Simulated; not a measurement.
# SrCaF4: the cell at several levels of theory, part 3 of 3

The system is SrCaF4 (fluorite host), a generated structure that needn't be the ground state.

Plane waves. Earlier steps stand in the parts before.

**4. Relaxing with PBEsol**

The cell of step 2 is the starting point.

Contents of input.yaml:

```yaml
crystal:
  lattice:
    - [2.0140738794, 1.1628260964, 6.5478550576]
    - [-2.0140738794, 1.1628260964, 6.5478550576]
    - [0.0, -2.3256521929, 6.5478550576]
  atoms:
    - { symbol: Ca, position: [0.0, 0.0, 0.0] }
    - { symbol: F, position: [0.1207614428, 0.1207614428, 0.1207614428] }
    - { symbol: F, position: [0.3710360767, 0.3710360767, 0.3710360767] }
    - { symbol: Sr, position: [0.5, 0.5, 0.5] }
    - { symbol: F, position: [0.6289639233, 0.6289639233, 0.6289639233] }
    - { symbol: F, position: [0.8792385572, 0.8792385572, 0.8792385572] }
kpoints:
  mp_grid: { grid: [6, 6, 6] }
hamiltonian:
  xc: pbesol
scf:
  occupations: { method: fermi_dirac, width: 0.02 }
relax:
  f_tol: 0.005
  cell: {}
```

The run is started by

```
dft run input.yaml --threads 2 --pin off --max-ram 18432MiB --backend cpu --events-out ev --progress --plain --runs-dir out
```

Log:

```text
basis.fft_grid_basis auto: the FFT boxes are laid along the combinations [[1, 0, -1], [0, 1, -1], [0, 0, 1]] of the cell's own vectors, 4.028, 4.028 and 6.949 Å long. The dense box has 27×27×48 points. Along the cell's own vectors, as sized, it would have 48×48×48, 3.16 times as many. Of the 12 symmetry operations that the crystal satisfies within crystal.symmetry.tolerance (time reversal apart; of a slab, those that keep its plane) the dense box along the cell's own vectors carries 12, and the one as laid loses 8 of those. basis.fft_grid_basis: typed keeps the cell's own vectors: state it where this run's energies or levels are differenced outside the engine with another run's, or held beside a run that keeps those vectors.
Engine: dft, x86_64-unknown-linux-gnu
Pseudopotentials: kind: paw
Pseudopotential: Ca, paw, valence charge 10, recommended cutoff 420 eV (normal), Ca.paw
Pseudopotential: F, paw, valence charge 7, recommended cutoff 420 eV (normal), F.paw
Pseudopotential: Sr, paw, valence charge 10, recommended cutoff 420 eV (normal), Sr.paw
Functional definition: PBEsol
  exchange = pbesol_x
  correlation = pbesol_c
Crystal: 6 atoms, lattice volume = 92.011 Å³
Basis set: ecut = 420 eV, 1779 PW (Γ), FFT grids on a1−a3, a2−a3, a3, exchange–correlation on 54×54×96 points (8 copies of the dense FFT grid, shifted against one another)
Bands: 30, of which v1, the nominal top of the filled ones, is band 24 counted from 1 (23 counted from 0)
Symmetry: 12 space group operations
Space group: R-3m (ITA 166), of the structure as read, at distance tolerance 4.5e-5 Å
k-points: 32 of 216
Non-local potential: Ca, projectors of the file, l = 0: 3, l = 1: 2, l = 2: 2
Non-local potential: F, projectors of the file, l = 0: 2, l = 1: 2, l = 2: 1
Non-local potential: Sr, projectors of the file, l = 0: 3, l = 1: 2, l = 2: 2
PAW form: soft (Blöchl's): semilocal exchange-correlation on the pseudo side does not see the compensation charge
PAW frozen core: Ca, regenerated for the run's functional, and the local potential with it (the file was generated under x = pbe(κ = 0.804, μ = 0.2195149727645171), c = pbe(β = 0.06672455060314922))
PAW frozen core: F, regenerated for the run's functional, and the local potential with it (the file was generated under x = pbe(κ = 0.804, μ = 0.2195149727645171), c = pbe(β = 0.06672455060314922))
PAW frozen core: Sr, regenerated for the run's functional, and the local potential with it (the file was generated under x = pbe(κ = 0.804, μ = 0.2195149727645171), c = pbe(β = 0.06672455060314922))
PAW one-centre angular grid: Ca, 110 points (default); XC on 64 Gauss nodes
PAW one-centre angular grid: F, 110 points (default); XC on 64 Gauss nodes
PAW one-centre angular grid: Sr, 110 points (default); XC on 64 Gauss nodes
Initial density: superposition of atomic densities (neutral atoms: chi_scale 0, normalization atom), corrected by the library's trained network
Initial wavefunctions: pseudopotential atomic-orbital guess
Functional: x = pbesol(κ = 0.804, μ = 0.12345679012345678), c = pbesol(β = 0.046)
SCF iter   1: F=—  HF=-8500.151115 eV  |F-HF|=—  |Δ(HF+E_count)|=         —  Δρ=1.34e-2  dr2=1.05e-1  ethr=1.77e-3  ⟨swp⟩=9.2  Hψ=5394  notcnv=0
preconditioner: auto → Resta (q_TF=auto, 2.448 Å⁻¹)  ε∞=3.2  [insulator: Δε(μ)=6.434 eV  Ē_g=17.166 eV  σ=0.020 eV  W_gap=1.00  n_scr=28 (ndim 8)  ℏωp=25.7 eV  f_vac=0.126  D(μ)=0.00/eV (n_scr^D=0)  ε∞_Penn≈3.2]
SCF iter   2: F=—  HF=-8500.125239 eV  |F-HF|=—  |Δ(HF+E_count)|=   2.59e-2  Δρ=2.76e-3  dr2=2.76e-3  ethr=2.18e-4  ⟨swp⟩=2.5  Hψ=2034  notcnv=0  defer=54
SCF iter   3: F=—  HF=-8500.124827 eV  |F-HF|=—  |Δ(HF+E_count)|=   4.12e-4  Δρ=8.60e-4  dr2=5.75e-4  ethr=5.74e-6  ⟨swp⟩=2.0  Hψ=1728  notcnv=0  defer=54
SCF iter   4: F=—  HF=-8500.124867 eV  |F-HF|=—  |Δ(HF+E_count)|=   4.03e-5  Δρ=3.43e-4  dr2=5.59e-5  ethr=1.20e-6  ⟨swp⟩=2.0  Hψ=1638  notcnv=0  defer=54
SCF iter   5: F=—  HF=-8500.124961 eV  |F-HF|=—  |Δ(HF+E_count)|=   9.37e-5  Δρ=1.04e-4  dr2=7.23e-6  ethr=1.16e-7  ⟨swp⟩=2.1  Hψ=1584  notcnv=0  defer=54
SCF iter   6: F=—  HF=-8500.124964 eV  |F-HF|=—  |Δ(HF+E_count)|=   2.76e-6  Δρ=3.39e-5  dr2=1.08e-6  ethr=1.51e-8  ⟨swp⟩=2.0  Hψ=1602  notcnv=0  defer=54
SCF iter   7: F=-8500.124965 eV  HF=-8500.124965 eV  |F-HF|=1.69e-7  |Δ(HF+E_count)|=   1.16e-6  Δρ=7.31e-6  dr2=6.40e-8  ethr=2.08e-10  ⟨swp⟩=3.7  Hψ=4295  notcnv=0
SCF 1 converged in 7 iterations: F = -8500.124965 eV  dr2 = 6.40e-8
relax step   1: F+E_penalty+E_count = -8500.12496495 eV  Δ(F+E_penalty+E_count) = +0.000e0 eV  max|allowed force component| = 1.335e-2 eV/Å  Δτ_max = 0.0000 Å  P = -3.534 GPa  Ω = 92.011 Å³  (7 SCF iters, dr2 threshold 1.00e-7 eV, accepted)
Crystal: 6 atoms, lattice volume = 86.831 Å³
Basis set: ecut = 420 eV, 1713 PW (Γ), FFT grids on a1−a3, a2−a3, a3, exchange–correlation on 54×54×96 points (8 copies of the dense FFT grid, shifted against one another)
Initial density: handed on by an earlier stage of this run
Initial wavefunctions: those handed on with the density
iter 1 solved again at ethr=5.44e-5 eV; its pass at ethr=3.10e-3 eV (dr2=2.61e-2 eV) is discarded
SCF iter   1: F=—  HF=-8500.192762 eV  |F-HF|=—  |Δ(HF+E_count)|=         —  Δρ=4.64e-3  dr2=2.59e-2  ethr=5.44e-5  ⟨swp⟩=1.9  Hψ=5474  notcnv=0
preconditioner: auto → Resta (q_TF=auto, 2.472 Å⁻¹)  ε∞=3.3  [insulator: Δε(μ)=6.831 eV  Ē_g=17.433 eV  σ=0.020 eV  W_gap=1.00  n_scr=28 (ndim 8)  ℏωp=26.4 eV  f_vac=0.105  D(μ)=0.00/eV (n_scr^D=0)  ε∞_Penn≈3.3]
SCF iter   2: F=—  HF=-8500.185717 eV  |F-HF|=—  |Δ(HF+E_count)|=   7.05e-3  Δρ=2.73e-3  dr2=6.20e-3  ethr=5.39e-5  ⟨swp⟩=2.9  Hψ=1600  notcnv=0
SCF iter   3: F=—  HF=-8500.184521 eV  |F-HF|=—  |Δ(HF+E_count)|=   1.20e-3  Δρ=1.11e-3  dr2=1.58e-3  ethr=1.29e-5  ⟨swp⟩=2.6  Hψ=1760  notcnv=0
SCF iter   4: F=—  HF=-8500.184659 eV  |F-HF|=—  |Δ(HF+E_count)|=   1.38e-4  Δρ=3.60e-4  dr2=1.33e-4  ethr=3.30e-6  ⟨swp⟩=2.0  Hψ=1634  notcnv=0
SCF iter   5: F=—  HF=-8500.184815 eV  |F-HF|=—  |Δ(HF+E_count)|=   1.57e-4  Δρ=1.39e-4  dr2=1.46e-5  ethr=2.76e-7  ⟨swp⟩=2.0  Hψ=1429  notcnv=0
SCF iter   6: F=—  HF=-8500.184838 eV  |F-HF|=—  |Δ(HF+E_count)|=   2.22e-5  Δρ=1.13e-4  dr2=6.57e-6  ethr=3.05e-8  ⟨swp⟩=2.0  Hψ=1664  notcnv=0
SCF iter   7: F=-8500.184842 eV  HF=-8500.184841 eV  |F-HF|=7.34e-7  |Δ(HF+E_count)|=   3.21e-6  Δρ=1.47e-5  dr2=1.90e-7  ethr=1.25e-9  ⟨swp⟩=3.9  Hψ=4250  notcnv=0
SCF 2 converged in 7 iterations: F = -8500.184842 eV  dr2 = 1.90e-7
relax step   2: F+E_penalty+E_count = -8500.18484160 eV  Δ(F+E_penalty+E_count) = -5.988e-2 eV  max|allowed force component| = 1.208e-1 eV/Å  Δτ_max = 0.0161 Å  P = +1.028 GPa  Ω = 86.831 Å³  energy of the carried Pulay correction = +1.866e-2 eV  (7 SCF iters, dr2 threshold 6.00e-7 eV, accepted)
Crystal: 6 atoms, lattice volume = 87.863 Å³
Basis set: ecut = 420 eV, 1731 PW (Γ), FFT grids on a1−a3, a2−a3, a3, exchange–correlation on 54×54×96 points (8 copies of the dense FFT grid, shifted against one another)
iter 1 solved again at ethr=5.61e-6 eV; its pass at ethr=3.10e-3 eV (dr2=2.69e-3 eV) is discarded
SCF iter   1: F=—  HF=-8500.188325 eV  |F-HF|=—  |Δ(HF+E_count)|=         —  Δρ=2.37e-3  dr2=2.71e-3  ethr=5.61e-6  ⟨swp⟩=1.8  Hψ=5348  notcnv=0
preconditioner: auto → Resta (q_TF=auto, 2.467 Å⁻¹)  ε∞=3.3  [insulator: Δε(μ)=6.915 eV  Ē_g=17.511 eV  σ=0.020 eV  W_gap=1.00  n_scr=28 (ndim 8)  ℏωp=26.3 eV  f_vac=0.120  D(μ)=0.00/eV (n_scr^D=0)  ε∞_Penn≈3.3]
SCF iter   2: F=—  HF=-8500.187611 eV  |F-HF|=—  |Δ(HF+E_count)|=   7.14e-4  Δρ=1.19e-3  dr2=6.78e-4  ethr=5.61e-6  ⟨swp⟩=2.3  Hψ=1420  notcnv=0
SCF iter   3: F=—  HF=-8500.187464 eV  |F-HF|=—  |Δ(HF+E_count)|=   1.47e-4  Δρ=4.23e-4  dr2=1.32e-4  ethr=1.41e-6  ⟨swp⟩=2.2  Hψ=1514  notcnv=0
SCF iter   4: F=—  HF=-8500.187473 eV  |F-HF|=—  |Δ(HF+E_count)|=   9.38e-6  Δρ=1.41e-4  dr2=1.92e-5  ethr=2.75e-7  ⟨swp⟩=2.0  Hψ=1576  notcnv=0
SCF iter   5: F=—  HF=-8500.187480 eV  |F-HF|=—  |Δ(HF+E_count)|=   7.06e-6  Δρ=2.74e-5  dr2=1.05e-6  ethr=3.99e-8  ⟨swp⟩=2.0  Hψ=1342  notcnv=0
SCF iter   6: F=-8500.187482 eV  HF=-8500.187482 eV  |F-HF|=1.35e-7  |Δ(HF+E_count)|=   1.77e-6  Δρ=2.91e-5  dr2=4.25e-7  ethr=1.25e-9  ⟨swp⟩=5.0  Hψ=3721  notcnv=0
SCF 3 converged in 6 iterations: F = -8500.187482 eV  dr2 = 4.25e-7
relax step   3: F+E_penalty+E_count = -8500.18748193 eV  Δ(F+E_penalty+E_count) = -2.640e-3 eV  max|allowed force component| = 2.354e-2 eV/Å  Δτ_max = 0.0202 Å  P = -0.040 GPa  Ω = 87.863 Å³  energy of the carried Pulay correction = +1.486e-2 eV  (6 SCF iters, dr2 threshold 6.00e-7 eV, accepted)
Crystal: 6 atoms, lattice volume = 87.842 Å³
iter 1 solved again at ethr=9.86e-8 eV; its pass at ethr=3.10e-3 eV (dr2=4.73e-5 eV) is discarded
SCF iter   1: F=—  HF=-8500.187672 eV  |F-HF|=—  |Δ(HF+E_count)|=         —  Δρ=3.84e-4  dr2=5.01e-5  ethr=9.86e-8  ⟨swp⟩=2.4  Hψ=5208  notcnv=0
preconditioner: auto → Resta (q_TF=auto, 2.467 Å⁻¹)  ε∞=3.3  [insulator: Δε(μ)=6.879 eV  Ē_g=17.497 eV  σ=0.020 eV  W_gap=1.00  n_scr=28 (ndim 8)  ℏωp=26.3 eV  f_vac=0.118  D(μ)=0.00/eV (n_scr^D=0)  ε∞_Penn≈3.3]
SCF iter   2: F=—  HF=-8500.187676 eV  |F-HF|=—  |Δ(HF+E_count)|=   3.84e-6  Δρ=1.83e-4  dr2=1.11e-5  ethr=9.86e-8  ⟨swp⟩=2.0  Hψ=1401  notcnv=0
SCF iter   3: F=—  HF=-8500.187670 eV  |F-HF|=—  |Δ(HF+E_count)|=   5.67e-6  Δρ=4.73e-5  dr2=1.34e-6  ethr=2.32e-8  ⟨swp⟩=2.0  Hψ=1585  notcnv=0
SCF iter   4: F=—  HF=-8500.187670 eV  |F-HF|=—  |Δ(HF+E_count)|=   3.01e-7  Δρ=1.62e-5  dr2=2.20e-7  ethr=2.80e-9  ⟨swp⟩=2.0  Hψ=1393  notcnv=0
SCF iter   5: F=-8500.187670 eV  HF=-8500.187670 eV  |F-HF|=6.78e-9  |Δ(HF+E_count)|=   6.17e-8  Δρ=3.67e-6  dr2=1.64e-8  ethr=7.22e-11  ⟨swp⟩=3.8  Hψ=3976  notcnv=0
SCF 4 converged in 5 iterations: F = -8500.187670 eV  dr2 = 1.64e-8
relax step   4: F+E_penalty+E_count = -8500.18766992 eV  Δ(F+E_penalty+E_count) = -1.880e-4 eV  max|allowed force component| = 2.401e-3 eV/Å  Δτ_max = 0.0040 Å  P = -0.011 GPa  Ω = 87.842 Å³  energy of the carried Pulay correction = +1.494e-2 eV  (5 SCF iters, dr2 threshold 3.46e-8 eV, accepted)
Initial wavefunctions: pseudopotential atomic-orbital guess (no wavefunctions were taken with the density)
iter 1 solved again at ethr=1.06e-6 eV; its pass at ethr=3.10e-3 eV (dr2=5.09e-4 eV) is discarded
SCF iter   1: F=—  HF=-8500.176691 eV  |F-HF|=—  |Δ(HF+E_count)|=         —  Δρ=4.12e-4  dr2=2.12e-5  ethr=1.06e-6  ⟨swp⟩=3.1  Hψ=8313  notcnv=0
preconditioner: auto → Resta (q_TF=auto, 2.467 Å⁻¹)  ε∞=3.3  [insulator: Δε(μ)=6.880 eV  Ē_g=17.496 eV  σ=0.020 eV  W_gap=1.00  n_scr=28 (ndim 8)  ℏωp=26.3 eV  f_vac=0.118  D(μ)=0.00/eV (n_scr^D=0)  ε∞_Penn≈3.3]
SCF iter   2: F=—  HF=-8500.176723 eV  |F-HF|=—  |Δ(HF+E_count)|=   3.21e-5  Δρ=1.78e-4  dr2=5.54e-6  ethr=4.41e-8  ⟨swp⟩=2.0  Hψ=1664  notcnv=0
SCF iter   3: F=—  HF=-8500.176731 eV  |F-HF|=—  |Δ(HF+E_count)|=   8.15e-6  Δρ=7.67e-5  dr2=6.23e-7  ethr=1.15e-8  ⟨swp⟩=2.0  Hψ=1203  notcnv=0
SCF iter   4: F=—  HF=-8500.176731 eV  |F-HF|=—  |Δ(HF+E_count)|=   3.75e-7  Δρ=2.37e-6  dr2=2.36e-9  ethr=1.30e-9  ⟨swp⟩=2.0  Hψ=1664  notcnv=0
SCF iter   5: F=—  HF=-8500.176731 eV  |F-HF|=—  |Δ(HF+E_count)|=   1.85e-9  Δρ=1.07e-6  dr2=6.29e-10  ethr=4.92e-12  ⟨swp⟩=2.0  Hψ=1648  notcnv=0
SCF iter   6: F=—  HF=-8500.176731 eV  |F-HF|=—  |Δ(HF+E_count)|=  3.62e-10  Δρ=3.04e-7  dr2=9.05e-11  ethr=1.31e-12  ⟨swp⟩=2.0  Hψ=1344  notcnv=0
SCF iter   7: F=-8500.176731 eV  HF=-8500.176731 eV  |F-HF|=2.55e-11  |Δ(HF+E_count)|=  1.53e-10  Δρ=1.09e-7  dr2=1.31e-11  ethr=1.00e-12  ⟨swp⟩=4.5  Hψ=3427  notcnv=0
SCF 5 converged in 7 iterations: F = -8500.176731 eV  dr2 = 1.31e-11
relax step   5: F+E_penalty+E_count = -8500.17673075 eV  Δ(F+E_penalty+E_count) = +1.094e-2 eV  max|allowed force component| = 2.034e-3 eV/Å  Δτ_max = 0.0000 Å  P = -0.295 GPa  Ω = 87.842 Å³  stress off target by 2.96e-1 GPa  SCF on the basis re-selected at this cell (its energy is not comparable with the rows above)  (7 SCF iters)
basis re-selected at this cell: Δ(F+E_penalty+E_count) = +1.094e-2 eV, ΔP = -0.284 GPa vs the last step (what re-selecting the basis moved, of the pressure what is left beyond the Pulay correction that the steps carried, after the strain that the cell walked since its last selection, with what the two solves' SCF thresholds leave and, on support functions, any second-order correction that the steps lacked; it is no measure of the basis error at this ecutwfc). This SCF's stress stands 2.96e-1 GPa from its target on what of the cell is left free (relax.cell.stress_tol is 5.00e-2 GPa) and its largest allowed force component is 2.03e-3 eV/Å (relax.f_tol is 5.00e-3 eV/Å): not within both, so this SCF does not close the relaxation
Crystal: 6 atoms, lattice volume = 87.534 Å³
iter 1 solved again at ethr=1.60e-7 eV; its pass at ethr=3.10e-3 eV (dr2=7.70e-5 eV) is discarded
SCF iter   1: F=—  HF=-8500.178132 eV  |F-HF|=—  |Δ(HF+E_count)|=         —  Δρ=2.62e-4  dr2=8.97e-5  ethr=1.60e-7  ⟨swp⟩=2.0  Hψ=5201  notcnv=0
preconditioner: auto → Resta (q_TF=auto, 2.468 Å⁻¹)  ε∞=3.3  [insulator: Δε(μ)=6.890 eV  Ē_g=17.507 eV  σ=0.020 eV  W_gap=1.00  n_scr=28 (ndim 8)  ℏωp=26.3 eV  f_vac=0.117  D(μ)=0.00/eV (n_scr^D=0)  ε∞_Penn≈3.3]
SCF iter   2: F=—  HF=-8500.178129 eV  |F-HF|=—  |Δ(HF+E_count)|=   2.92e-6  Δρ=1.60e-4  dr2=2.25e-5  ethr=1.60e-7  ⟨swp⟩=2.1  Hψ=1394  notcnv=0
SCF iter   3: F=—  HF=-8500.178126 eV  |F-HF|=—  |Δ(HF+E_count)|=   3.47e-6  Δρ=6.65e-5  dr2=5.45e-6  ethr=4.70e-8  ⟨swp⟩=3.0  Hψ=1763  notcnv=0
SCF iter   4: F=—  HF=-8500.178127 eV  |F-HF|=—  |Δ(HF+E_count)|=   1.01e-6  Δρ=2.13e-5  dr2=4.77e-7  ethr=1.13e-8  ⟨swp⟩=2.0  Hψ=1439  notcnv=0
SCF iter   5: F=-8500.178127 eV  HF=-8500.178127 eV  |F-HF|=7.73e-8  |Δ(HF+E_count)|=   7.49e-7  Δρ=7.63e-6  dr2=4.72e-8  ethr=4.56e-10  ⟨swp⟩=5.0  Hψ=3536  notcnv=0
SCF 6 converged in 5 iterations: F = -8500.178127 eV  dr2 = 4.72e-8
relax step   6: F+E_penalty+E_count = -8500.17812748 eV  Δ(F+E_penalty+E_count) = -1.397e-3 eV  max|allowed force component| = 7.854e-4 eV/Å  Δτ_max = 0.0007 Å  P = -0.005 GPa  Ω = 87.534 Å³  energy of the carried Pulay correction = +1.107e-3 eV  (5 SCF iters, dr2 threshold 2.19e-7 eV, accepted)
iter 1 solved again at ethr=1.07e-6 eV; its pass at ethr=3.10e-3 eV (dr2=5.11e-4 eV) is discarded
SCF iter   1: F=—  HF=-8500.176792 eV  |F-HF|=—  |Δ(HF+E_count)|=         —  Δρ=4.55e-5  dr2=2.95e-7  ethr=1.07e-6  ⟨swp⟩=3.1  Hψ=8231  notcnv=0
eigensolver tolerance schedule: the retry pair's looser diagonalisation over-reported the residual by 1732.33 of it (diagonalisation noise at 1.47 of the residual, at the tolerance the schedule requests for it); recorded, not acted on — ethr = c·dr2/N_el stays at c = 1.0e-1
preconditioner: auto → Resta (q_TF=auto, 2.468 Å⁻¹)  ε∞=3.3  [insulator: Δε(μ)=6.899 eV  Ē_g=17.513 eV  σ=0.020 eV  W_gap=1.00  n_scr=28 (ndim 8)  ℏωp=26.3 eV  f_vac=0.117  D(μ)=0.00/eV (n_scr^D=0)  ε∞_Penn≈3.3]
SCF iter   2: F=—  HF=-8500.176813 eV  |F-HF|=—  |Δ(HF+E_count)|=   2.11e-5  Δρ=2.03e-5  dr2=8.03e-8  ethr=6.15e-10  ⟨swp⟩=3.1  Hψ=2244  notcnv=0
SCF iter   3: F=—  HF=-8500.176813 eV  |F-HF|=—  |Δ(HF+E_count)|=   9.22e-8  Δρ=7.44e-6  dr2=1.33e-8  ethr=1.67e-10  ⟨swp⟩=2.0  Hψ=1328  notcnv=0
SCF iter   4: F=—  HF=-8500.176813 eV  |F-HF|=—  |Δ(HF+E_count)|=   2.63e-8  Δρ=1.51e-6  dr2=1.89e-9  ethr=2.77e-11  ⟨swp⟩=2.0  Hψ=1593  notcnv=0
SCF iter   5: F=—  HF=-8500.176813 eV  |F-HF|=—  |Δ(HF+E_count)|=   3.22e-9  Δρ=7.07e-7  dr2=5.49e-10  ethr=3.94e-12  ⟨swp⟩=2.0  Hψ=1344  notcnv=0
SCF iter   6: F=—  HF=-8500.176813 eV  |F-HF|=—  |Δ(HF+E_count)|=   1.97e-9  Δρ=4.34e-7  dr2=9.20e-11  ethr=1.14e-12  ⟨swp⟩=2.0  Hψ=1662  notcnv=0
SCF iter   7: F=-8500.176813 eV  HF=-8500.176813 eV  |F-HF|=7.28e-12  |Δ(HF+E_count)|=  6.37e-11  Δρ=1.02e-7  dr2=3.10e-12  ethr=1.00e-12  ⟨swp⟩=4.9  Hψ=3327  notcnv=0
SCF 7 converged in 7 iterations: F = -8500.176813 eV  dr2 = 3.10e-12
relax step   7: F+E_penalty+E_count = -8500.17681340 eV  Δ(F+E_penalty+E_count) = +1.314e-3 eV  max|allowed force component| = 7.742e-4 eV/Å  Δτ_max = 0.0000 Å  P = -0.021 GPa  Ω = 87.534 Å³  stress off target by 2.15e-2 GPa  SCF on the basis re-selected at this cell (its energy is not comparable with the rows above)  (7 SCF iters)
basis re-selected at this cell: Δ(F+E_penalty+E_count) = +1.314e-3 eV, ΔP = -0.017 GPa vs the last step (what re-selecting the basis moved, of the pressure what is left beyond the Pulay correction that the steps carried, after the strain that the cell walked since its last selection, with what the two solves' SCF thresholds leave and, on support functions, any second-order correction that the steps lacked; it is no measure of the basis error at this ecutwfc). This SCF's stress stands 2.15e-2 GPa from its target on what of the cell is left free (relax.cell.stress_tol is 5.00e-2 GPa) and its largest allowed force component is 7.74e-4 eV/Å (relax.f_tol is 5.00e-3 eV/Å): within both
SCF converged after 7 iterations
Free energy (F): -8500.176813 eV
Harris-Foulkes:  -8500.176813 eV  (|F-HF|=7.28e-12)
Internal energy: -8500.176813 eV  (E = F + TS)
E sigma→0 (E₀):  -8500.176813 eV
Fermi energy:    6.904394 eV
--- Per-component energies (eV) ---
  E_band       = -323.569369
  E_kinetic    = 1352.670103
  E_local      = -3572.195882  (includes V_loc(G=0)·N_el)
  E_nonlocal   = 563.175995
  E_hartree    = 1222.491014
  E_xc         = -625.626978
  E_vxc        = -742.235447  (∫ρ·V_xc dr)
  E_paw        = -4256.055058  (= ΣΔE_a)
  E_vpaw       = -369.974254  (= ΣTr[D̂ρ^β])
  E_aug_tail   = 0.008114  (compensation charges beyond the density's cutoff)
  E_ewald      = -3185.067033
  E_core_change = 0.422912  (= ΣΔE_core)
  E_smearing   = -0.000000  (= −TS)
  E_closure    = 0.000000  (closes the sum)
  Σ components = -8500.176813   (vs F -8500.176813, Δ=0.00e0)
--- Forces (eV/Å), atoms counted from 1 ---
  atom   1  Ca    -0.00000000     0.00000000    -0.00000000
  atom   2  F      0.00000000    -0.00000000     0.00053243
  atom   3  F      0.00000000     0.00000000    -0.00077418
  atom   4  Sr    -0.00000000     0.00000000     0.00000000
  atom   5  F      0.00000000    -0.00000000     0.00077418
  atom   6  F     -0.00000000     0.00000000    -0.00053243
  max |Σ_I F_I| component: 1.16e-18 eV/Å
--- Stress (GPa, compression-positive) ---
       -0.021522       0.000000       0.000000
        0.000000      -0.021522      -0.000000
        0.000000      -0.000000      -0.021233
  P = ⅓ Tr σ = -0.0214 GPa (-0.214 kbar)
--- Relaxed structure (5 steps of the walk, 5 accepted, 2 SCFs on fresh bases) ---
  F+E_penalty+E_count = -8500.17681340 eV   max|allowed force component| = 7.742e-4 eV/Å   (the final SCF, on the basis selected at the relaxed cell)
  cell:  # Å, volume = 87.5340 Å³
    - [1.9808293973959266, 1.1436323857888702, 6.440087439544221]
    - [-1.9808293973959266, 1.1436323857888702, 6.440087439544221]
    - [-4.41542971793327e-33, -2.287264771626918, 6.440087439535488]
  atoms:
    - { symbol: Ca, position: [2.943667066332698e-20, 2.943667066332708e-20, 2.943667066540778e-20] }
    - { symbol: F, position: [0.12072558742905384, 0.12072558742905384, 0.1207255874290538] }
    - { symbol: F, position: [0.3709683211404062, 0.3709683211404062, 0.37096832114040607] }
    - { symbol: Sr, position: [0.49999999999999994, 0.49999999999999994, 0.49999999999999983] }
    - { symbol: F, position: [0.6290316788595937, 0.6290316788595937, 0.6290316788595934] }
    - { symbol: F, position: [0.8792744125709463, 0.8792744125709463, 0.8792744125709462] }
```

It took 11 s on 2 threads of AMD EPYC 7R13 (Zen 3), shared host; peak memory 0.5 GiB.

The steps:

| step | energy change (meV/atom) | largest force (eV/Å) | pressure (GPa) | volume (Å³/atom) |
| --- | --- | --- | --- | --- |
| 1 | 0.0 | 0.0133 | -3.53 | 15.335 |
| 2 | -10.0 | 0.1208 | 1.03 | 14.472 |
| 3 | -10.4 | 0.0235 | -0.04 | 14.644 |
| 4 | -10.5 | 0.0024 | -0.01 | 14.640 |
| 5 | -8.6 | 0.0020 | -0.30 | 14.640 |
| 6 | -8.9 | 0.0008 | 0.00 | 14.589 |
| 7 | -8.6 | 0.0008 | -0.02 | 14.589 |

Steps 5, 7 solve the same cell on a plane-wave basis chosen anew, so the energy can jump there without a move.

The table lists every geometry solved, with passes on a fresh basis, whose energies don't compare exactly with the rows above.

|  | before | after | change |
| --- | --- | --- | --- |
| a (Å) | 4.028 | 3.962 | -1.65 % |
| c (Å) | 19.644 | 19.320 | -1.65 % |
| volume (Å³/atom) | 15.335 | 14.589 | -4.87 % |
| shortest distance (Å) | 2.372 | 2.332 | -1.68 % |
| space group | R-3m | R-3m | same |

**5. Results**

The summary covers parts 1 to 3.

```
 level  a (Å)   c (Å)  volume (Å³/atom)  space group  SCF geometries
   PBE  4.028  19.644            15.335         R-3m               8
r2SCAN  3.979  19.409            14.783         R-3m               5
PBEsol  3.962  19.320            14.589         R-3m               7
```

In words: From the start to the first minimum the volume moved by +1.5 %. PBEsol gives the smallest cell and PBE the largest; they differ by 5.1 % in volume, a mean of 1.7 % in length.
